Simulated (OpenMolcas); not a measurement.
# [CrH6O6]3− (SMILES [OH][Cr-3]([OH])([OH])([OH])([OH])[OH]): a chain of runs

Wanted: a series of 11 runs (ROHF/ANO-RCC-MB, CASSCF(3,5)/ANO-RCC-VDZ, CASPT2[IPEA 0](3,5)/ANO-RCC-VDZ, PC-NEVPT2(3,5)/ANO-RCC-VDZ, MC-PDFT[ftLSDA](3,5)/ANO-RCC-VDZ, SC-NEVPT2(3,5)/ANO-RCC-VDZ, CASPT2[IPEA 0.15](3,5)/ANO-RCC-VDZ) of CrH6O6. 

The calculation is run with OpenMolcas 26.06.

### 1 Starting point

[CrH6O6]3−: 13 atoms, total charge -3, spin state quartet. SMILES: `[OH][Cr-3]([OH])([OH])([OH])([OH])[OH]`. The shape comes from GFN2-xTB, which is rough for such elements, and wasn't checked as a minimum. This is one conformer, not always the lowest.

Bond lengths: Cr1–O2 2.147 Å, Cr1–O4 2.148 Å, Cr1–O6 2.148 Å, Cr1–O8 2.146 Å, Cr1–O10 2.146 Å, Cr1–O12 2.147 Å, O2–H3 0.965 Å, O4–H5 0.965 Å, O6–H7 0.965 Å, O8–H9 0.965 Å, O10–H11 0.965 Å, O12–H13 0.965 Å. Some angles: O2–Cr1–O4 179.6°, O2–Cr1–O6 88.6°, O2–Cr1–O8 92.0°, O2–Cr1–O10 91.5°, O2–Cr1–O12 88.0°, O4–Cr1–O6 91.3°, O4–Cr1–O8 88.1°, O4–Cr1–O10 88.8°, O4–Cr1–O12 91.6°, O6–Cr1–O8 179.4°.

### 2 A single-point energy at ROHF/ANO-RCC-MB (DKH2) (run 1)

step1.input

```
* CrH6O6 Hartree-Fock
>>> EXPORT MOLCAS_PRINT=2

&GATEWAY
 Coord
 13
 angstrom
 Cr      -0.014900       0.000090       0.005480
 O        0.013780      -0.045420       2.151490
 H       -0.394260      -0.900450       2.332390
 O       -0.039580       0.032960      -2.142200
 H        0.511320       0.800350      -2.337820
 O        2.133340      -0.019820       0.029910
 H        2.317540       0.389340       0.883800
 O       -2.159940       0.030480      -0.040390
 H       -2.329210      -0.287810      -0.935300
 O       -0.052830       2.145630      -0.005940
 H       -0.928840       2.326150       0.356140
 O        0.034250      -2.146500       0.033560
 H        0.909330      -2.324980      -0.331120
 Basis=ANO-RCC-MB
 Group=NoSym

&SEWARD

&SCF
 UHF
 Charge=-3
 Spin=4
 PrOrbitals=1 1

&RASSCF
 FileOrb=$Project.UnaOrb
 Spin=4
 Nactel=3 0 0
 Inactive=39
 Ras2=3
 OutOrbitals=Canonical
 OrbListing=NoCore
```

Started as:

```sh
export MOLCAS_MEM=1860
pymolcas step1.input > step1.log
```

Output (excerpt; [...] marks lines left out):

```text
--- Start Module: gateway ---
[...]
--- Stop Module: gateway /rc=_RC_ALL_IS_WELL_ ---
[...]
      Basis functions           54
[...]
--- Start Module: scf ---
[...]
       Convergence after  19 Iterations
[...]
::    Total SCF energy                              -1501.8564306917
[...]
      Total spin, S                                     1.5236851116
[...]
--- Stop Module: scf /rc=_RC_ALL_IS_WELL_ ---
[...]
--- Start Module: rasscf ---
[...]
      Number of active orbitals                  3
[...]
      Spin quantum number                      1.5
[...]
      Active orbitals                            3
[...]
      Number of CSFs                             1
[...]
      Number of root(s) required                 1
[...]
      Convergence after 12 iterations
[...]
      printout of CI-coefficients larger than  0.05 for root  1
      energy=   -1501.849409
      conf/sym  111     Coeff  Weight
             1  uuu   1.00000 1.00000
      Natural orbitals and occupation numbers for root  1
      sym 1:   1.000000   1.000000   1.000000
      ************************************************************************************************************************
      *                                                    Final results                                                     *
[...]
::    RASSCF root number  1 Total energy:  -1501.84940929
[...]
      Total electronic charge=   81.000000
      Total            charge=   -3.000000
[...]
      Dipole Moment (debye):
      Origin of the operator (angstrom)=   -0.0118   -0.0002    0.0044
                   X=  1.2243E-01               Y=  8.1181E-03               Z= -4.5531E-02           Total=  1.3087E-01
      Center of Charge (angstrom)
[...]
--- Stop Module: rasscf /rc=_RC_ALL_IS_WELL_ ---
[...]
```

Wall time 15 s (1 thread of Arm Neoverse V1, shared host); peak memory 0.41 GiB.

### 3 The vertical excitations at CASSCF(3,5)/ANO-RCC-VDZ (DKH2, RICD fitting, 5 states averaged) (run 2)

step2.inp

```
&GATEWAY
 COORD
 13
 angstrom
 Cr      -0.014900       0.000090       0.005480
 O        0.013780      -0.045420       2.151490
 H       -0.394260      -0.900450       2.332390
 O       -0.039580       0.032960      -2.142200
 H        0.511320       0.800350      -2.337820
 O        2.133340      -0.019820       0.029910
 H        2.317540       0.389340       0.883800
 O       -2.159940       0.030480      -0.040390
 H       -2.329210      -0.287810      -0.935300
 O       -0.052830       2.145630      -0.005940
 H       -0.928840       2.326150       0.356140
 O        0.034250      -2.146500       0.033560
 H        0.909330      -2.324980      -0.331120
 BASIS=ANO-RCC-MB
 GROUP=NoSym

&SEWARD

&RASSCF
 FILEORB=$CurrDir/step1.RasOrb
 SPIN=4
 NACTEL=3 0 0
 INACTIVE=39
 RAS2=5
 CIROOT=5 5 1
 ORBLISTING=Nothing
>>> COPY $Project.RunFile RUNFIL1
>>> COPY $Project.RasOrb INPORB

&GATEWAY
 COORD
 13
 angstrom
 Cr      -0.014900       0.000090       0.005480
 O        0.013780      -0.045420       2.151490
 H       -0.394260      -0.900450       2.332390
 O       -0.039580       0.032960      -2.142200
 H        0.511320       0.800350      -2.337820
 O        2.133340      -0.019820       0.029910
 H        2.317540       0.389340       0.883800
 O       -2.159940       0.030480      -0.040390
 H       -2.329210      -0.287810      -0.935300
 O       -0.052830       2.145630      -0.005940
 H       -0.928840       2.326150       0.356140
 O        0.034250      -2.146500       0.033560
 H        0.909330      -2.324980      -0.331120
 BASIS=ANO-RCC-VDZ
 GROUP=NoSym
 RICD

&SEWARD
>>> COPY $Project.RunFile RUNFIL2

&EXPBAS

&RASSCF
 FILEORB=$Project.ExpOrb
 SPIN=4
 NACTEL=3 0 0
 INACTIVE=39
 RAS2=5
 CIROOT=5 5 1
 ORBLISTING=NoCore
```

Started as:

```sh
export MOLCAS_MEM=1860
pymolcas step2.inp > step2.log
```

Output (excerpt; [...] marks lines left out):

```text
--- Start Module: gateway ---
[...]
--- Stop Module: gateway /rc=_RC_ALL_IS_WELL_ ---
[...]
      Basis functions           54
[...]
      Number of active orbitals                  5
[...]
      Spin quantum number                      1.5
[...]
      Active orbitals                            5
[...]
      Number of CSFs                            10
[...]
      Number of root(s) required                 5
[...]
      Convergence after 10 iterations
[...]
      printout of CI-coefficients larger than  0.05 for root  1
      energy=   -1501.848148
      conf/sym  11111     Coeff  Weight
             1  uuu00   0.98760 0.97535
             2  uu0u0   0.11443 0.01309
             4  u0uu0   0.07133 0.00509
             8  0uu0u  -0.07896 0.00623
[...]
      Natural orbitals and occupation numbers for root  1
      sym 1:   0.999999   0.999999   1.000000   0.000001   0.000001
      Natural orbitals and occupation numbers for root  2
      sym 1:   0.854014   1.000000   0.145986   0.145986   0.854014
      Natural orbitals and occupation numbers for root  3
      sym 1:   0.821588   0.178412   1.000000   0.821588   0.178412
[...]
::    RASSCF root number  1 Total energy:  -1501.84814790
::    RASSCF root number  2 Total energy:  -1501.77367553
[...]
      Basis functions           93
[...]
--- Start Module: expbas ---
[...]
      Convergence after 16 iterations
[...]
      Natural orbitals and occupation numbers for root  2
      sym 1:   0.823138   1.000000   0.176862   0.176862   0.823138
      Natural orbitals and occupation numbers for root  3
      sym 1:   0.794192   0.205808   1.000000   0.794192   0.205808
      Natural orbitals and occupation numbers for root  4
      sym 1:   0.421986   0.578014   1.000000   0.578014   0.421986
      Natural orbitals and occupation numbers for root  5
      sym 1:   0.806110   1.000000   0.193890   0.806110   0.193890
      ************************************************************************************************************************
      *                                                    Final results                                                     *
[...]
::    RASSCF root number  2 Total energy:  -1502.32242334
::    RASSCF root number  3 Total energy:  -1502.32208317
::    RASSCF root number  4 Total energy:  -1502.31956748
::    RASSCF root number  5 Total energy:  -1502.28984089
[...]
      Total electronic charge=   81.000000
      Total            charge=   -3.000000
[...]
```

Run time: 27 s. Hardware: 1 thread of Arm Neoverse V1, shared host; peak memory 0.41 GiB.

The roots found:

| excited state | energy (eV) |
| --- | --- |
| 1 | 1.345 |
| 2 | 1.355 |
| 3 | 1.423 |
| 4 | 2.232 |

Runs 3 to 4 aren't shown in full; the table further down has their settings and results.

### 4 The vertical excitations at PC-NEVPT2(3,5)/ANO-RCC-VDZ (DKH2, RICD fitting, pt2 variant QD-PC-NEVPT2, 5 states averaged) (run 5)

step5.inp

```
>>> EXPORT MOLCAS_PRINT=2

&GATEWAY
  COORD
  13
  angstrom
  Cr      -0.014900       0.000090       0.005480
  O        0.013780      -0.045420       2.151490
  H       -0.394260      -0.900450       2.332390
  O       -0.039580       0.032960      -2.142200
  H        0.511320       0.800350      -2.337820
  O        2.133340      -0.019820       0.029910
  H        2.317540       0.389340       0.883800
  O       -2.159940       0.030480      -0.040390
  H       -2.329210      -0.287810      -0.935300
  O       -0.052830       2.145630      -0.005940
  H       -0.928840       2.326150       0.356140
  O        0.034250      -2.146500       0.033560
  H        0.909330      -2.324980      -0.331120
  BASIS
  ANO-RCC-VDZ
  GROUP
  NoSym
  RICD

&SEWARD

&RASSCF
  FILEORB
  $CurrDir/step2.RasOrb
  SPIN
  4
  NACTEL
  3 0 0
  INACTIVE
  39
  RAS2
  5
  CIROOT
  5 5 1
  ORBLISTING
  NoCore

&CASPT2
  PC-NEVPT2
  MULTISTATE
  all

&RASSI
  NROFJOBIPHS
  1 all
  IPHNAMES
  JOBMIX
  EJOB
```

Started as:

```sh
export MOLCAS_MEM=1860
pymolcas step5.inp > step5.log
```

Output (excerpt; [...] marks lines left out):

```text
[...]
      Basis functions           93
[...]
      Number of active orbitals                  5
[...]
      Spin quantum number                      1.5
[...]
      Active orbitals                            5
[...]
      Number of CSFs                            10
[...]
      Number of root(s) required                 5
[...]
      Convergence after  4 iterations
[...]
      printout of CI-coefficients larger than  0.05 for root  1
      energy=   -1502.371867
      conf/sym  11111     Coeff  Weight
             1  uuu00   0.95126 0.90490
             2  uu0u0   0.21565 0.04650
             4  u0uu0   0.05502 0.00303
             8  0uu0u  -0.20157 0.04063
[...]
      Natural orbitals and occupation numbers for root  1
      sym 1:   0.999988   0.999988   1.000000   0.000012   0.000012
      Natural orbitals and occupation numbers for root  2
      sym 1:   0.822976   1.000000   0.177024   0.177024   0.822976
      Natural orbitals and occupation numbers for root  3
      sym 1:   0.793983   0.206017   1.000000   0.793983   0.206017
      Natural orbitals and occupation numbers for root  4
      sym 1:   0.422015   0.577985   1.000000   0.577985   0.422015
      Natural orbitals and occupation numbers for root  5
      sym 1:   0.805608   1.000000   0.194392   0.805608   0.194392
      ************************************************************************************************************************
      *                                                    Final results                                                     *
[...]
::    RASSCF root number  1 Total energy:  -1502.37186724
::    RASSCF root number  2 Total energy:  -1502.32242301
[...]
::    RASSI State    2     Total energy:   -1503.32380121427104
::    RASSI State    3     Total energy:   -1503.32331543419741
::    RASSI State    4     Total energy:   -1503.31995011141316
::    RASSI State    5     Total energy:   -1503.28863428302020
[...]
  SPIN-FREE ENERGIES:
  (Shifted by EMIN (a.u.) =      -1503.3826187299)
 SF State       Relative EMIN(au)   Rel lowest level(eV)    D:o, cm**(-1)
     1             0.0000000000        0.0000000000              0.0000
     2             0.0588175156        1.6005061346          12908.9526
     3             0.0593032957        1.6137248838          13015.5690
     4             0.0626686184        1.7052999819          13754.1719
     5             0.0939844468        2.5574470839          20627.2018
[...]
```

It took 15 s on 1 thread of Arm Neoverse V1, shared host; peak memory 0.16 GiB.

The roots found:

| excited state | energy (eV) | strength |
| --- | --- | --- |
| 1 | 1.601 | 0.0000 |
| 2 | 1.614 | 0.0000 |
| 3 | 1.705 | 0.0000 |
| 4 | 2.557 | 0.0000 |

Runs 6 to 10 aren't shown in full; the table further down has their settings and results.

### 5 The excited states at CASPT2[IPEA 0.15](3,5)/ANO-RCC-VDZ (DKH2, RICD fitting, ipea shift 0.15 Eh, pt2 variant RMS, 3 states averaged) (run 11)

step11.inp

```
&GATEWAY
 Coord
 13
 angstrom
 Cr      -0.014900       0.000090       0.005480
 O        0.013780      -0.045420       2.151490
 H       -0.394260      -0.900450       2.332390
 O       -0.039580       0.032960      -2.142200
 H        0.511320       0.800350      -2.337820
 O        2.133340      -0.019820       0.029910
 H        2.317540       0.389340       0.883800
 O       -2.159940       0.030480      -0.040390
 H       -2.329210      -0.287810      -0.935300
 O       -0.052830       2.145630      -0.005940
 H       -0.928840       2.326150       0.356140
 O        0.034250      -2.146500       0.033560
 H        0.909330      -2.324980      -0.331120
 Basis=ANO-RCC-VDZ
 Group=NoSym
 RICD

&SEWARD

&RASSCF
 FileOrb=$CurrDir/step2.RasOrb
 Spin=4
 Nactel=3 0 0
 Inactive=39
 Ras2=5
 CIRoot=3 3 1
 OrbListing=NoCore

&CASPT2
 RMultistate=all
 IPEA=0.15
 Imaginary=0.1
```

Started as:

```sh
export MOLCAS_MEM=1860
pymolcas step11.inp > step11.log
```

Output (excerpt; [...] marks lines left out):

```text
--- Start Module: gateway ---
[...]
--- Stop Module: gateway /rc=_RC_ALL_IS_WELL_ ---
[...]
      Basis functions           93
[...]
--- Start Module: rasscf ---
[...]
      Number of active orbitals                  5
[...]
      Spin quantum number                      1.5
[...]
      Active orbitals                            5
[...]
      Number of CSFs                            10
[...]
      Number of root(s) required                 3
[...]
      Convergence after 10 iterations
[...]
      printout of CI-coefficients larger than  0.05 for root  1
      energy=   -1502.372133
      conf/sym  11111     Coeff  Weight
             1  uuu00   0.99992 0.99985
[...]
      Natural orbitals and occupation numbers for root  1
      sym 1:   0.999969   0.999969   1.000000   0.000031   0.000031
      Natural orbitals and occupation numbers for root  2
      sym 1:   0.841573   1.000000   0.158427   0.158427   0.841573
      Natural orbitals and occupation numbers for root  3
      sym 1:   0.780821   1.000000   0.219179   0.780821   0.219179
      ************************************************************************************************************************
      *                                                    Final results                                                     *
[...]
::    RASSCF root number  1 Total energy:  -1502.37213282
::    RASSCF root number  2 Total energy:  -1502.32267730
::    RASSCF root number  3 Total energy:  -1502.32202470
[...]
      Total electronic charge=   81.000000
      Total            charge=   -3.000000
[...]
      Dipole Moment (debye):
      Origin of the operator (angstrom)=   -0.0118   -0.0002    0.0044
                   X=  2.4778E-01               Y=  1.6569E-02               Z= -9.0157E-02           Total=  2.6419E-01
      Center of Charge (angstrom)
[...]
--- Stop Module: rasscf /rc=_RC_ALL_IS_WELL_ ---
[...]
--- Start Module: caspt2 ---
[...]
      Reference weight:           0.73184
[...]
::    RMS-CASPT2 Root  1     Total energy:  -1503.40267229
::    RMS-CASPT2 Root  2     Total energy:  -1503.34969887
::    RMS-CASPT2 Root  3     Total energy:  -1503.34913239
[...]
--- Stop Module: caspt2 /rc=_RC_ALL_IS_WELL_ ---
[...]
```

Wall time 19 s (1 thread of Arm Neoverse V1, shared host); peak memory 0.16 GiB.

The roots found:

| excited state | energy (eV) |
| --- | --- |
| 1 | 1.441 |
| 2 | 1.457 |

### 6 Overview of the runs

| run | level | integral approximation | task | partner | energy (Eh) | wall time |
| --- | --- | --- | --- | --- | --- | --- |
| 1 | ROHF/ANO-RCC-MB (DKH2) | none | energy | base | -1501.849409 | 15 s |
| 2 | CASSCF(3,5)/ANO-RCC-VDZ (DKH2, RICD fitting, 5 states averaged) | RICD | excited | base | -1502.371869 | 27 s |
| 3 | CASSCF(3,5)/ANO-RCC-VDZ (DKH2, RICD fitting, multiplet size 4, 5 states averaged, second multiplicity 2, second roots 15) | RICD | magnetism | base | -1502.371867 | 23 s |
| 4 | CASPT2[IPEA 0](3,5)/ANO-RCC-VDZ (DKH2, RICD fitting, ipea shift 0 Eh, multiplet size 4, pt2 variant XMS, 5 states averaged) | RICD | magnetism | base | -1503.416120 | 74 s |
| 5 | PC-NEVPT2(3,5)/ANO-RCC-VDZ (DKH2, RICD fitting, pt2 variant QD-PC-NEVPT2, 5 states averaged) | RICD | excited | base | -1503.382619 | 15 s |
| 6 | MC-PDFT[ftLSDA](3,5)/ANO-RCC-VDZ (DKH2, RICD fitting, 5 states averaged) | RICD | excited | base | -1502.172348 | 15 s |
| 7 | CASPT2[IPEA 0](3,5)/ANO-RCC-VDZ (DKH2, RICD fitting, ipea shift 0 Eh, pt2 variant SS) | RICD | energy | other spin | -1503.327649 | 13 s |
| 8 | SC-NEVPT2(3,5)/ANO-RCC-VDZ (DKH2, RICD fitting, pt2 variant SC-NEVPT2) | RICD | energy | other spin | -1503.302514 | 11 s |
| 9 | CASPT2[IPEA 0](3,5)/ANO-RCC-VDZ (DKH2, RICD fitting, ipea shift 0 Eh, pt2 variant SS) | RICD | energy | base | -1503.403095 | 37 s |
| 10 | SC-NEVPT2(3,5)/ANO-RCC-VDZ (DKH2, RICD fitting, pt2 variant SC-NEVPT2) | RICD | energy | base | -1503.385680 | 35 s |
| 11 | CASPT2[IPEA 0.15](3,5)/ANO-RCC-VDZ (DKH2, RICD fitting, ipea shift 0.15 Eh, pt2 variant RMS, 3 states averaged) | RICD | excited | base | -1503.402672 | 19 s |

### 7 Summary of results

| quantity | value |
| --- | --- |
| run 11, CASPT2[IPEA 0.15](3,5)/ANO-RCC-VDZ: energy of the lowest of 3 roots | -1503.40267 Eh |
| run 11, CASPT2[IPEA 0.15](3,5)/ANO-RCC-VDZ: lowest excitation energy within this active space | 1.44 eV |
| vertical energy of the doublet above the quartet, CASPT2[IPEA 0](3,5)/ANO-RCC-VDZ | 2.053 eV |
| vertical energy of the doublet above the quartet, SC-NEVPT2(3,5)/ANO-RCC-VDZ | 2.263 eV |

**Reading.** At CASPT2[IPEA 0](3,5)/ANO-RCC-VDZ: at this shape the doublet lies 2.05 eV (47 kcal/mol) above the quartet. At SC-NEVPT2(3,5)/ANO-RCC-VDZ: at this shape the doublet lies 2.26 eV (218 kJ/mol) above the quartet. In run 1 the basis is minimal, so the values are rough. All runs together took 4.7 min, the longest 74 s.
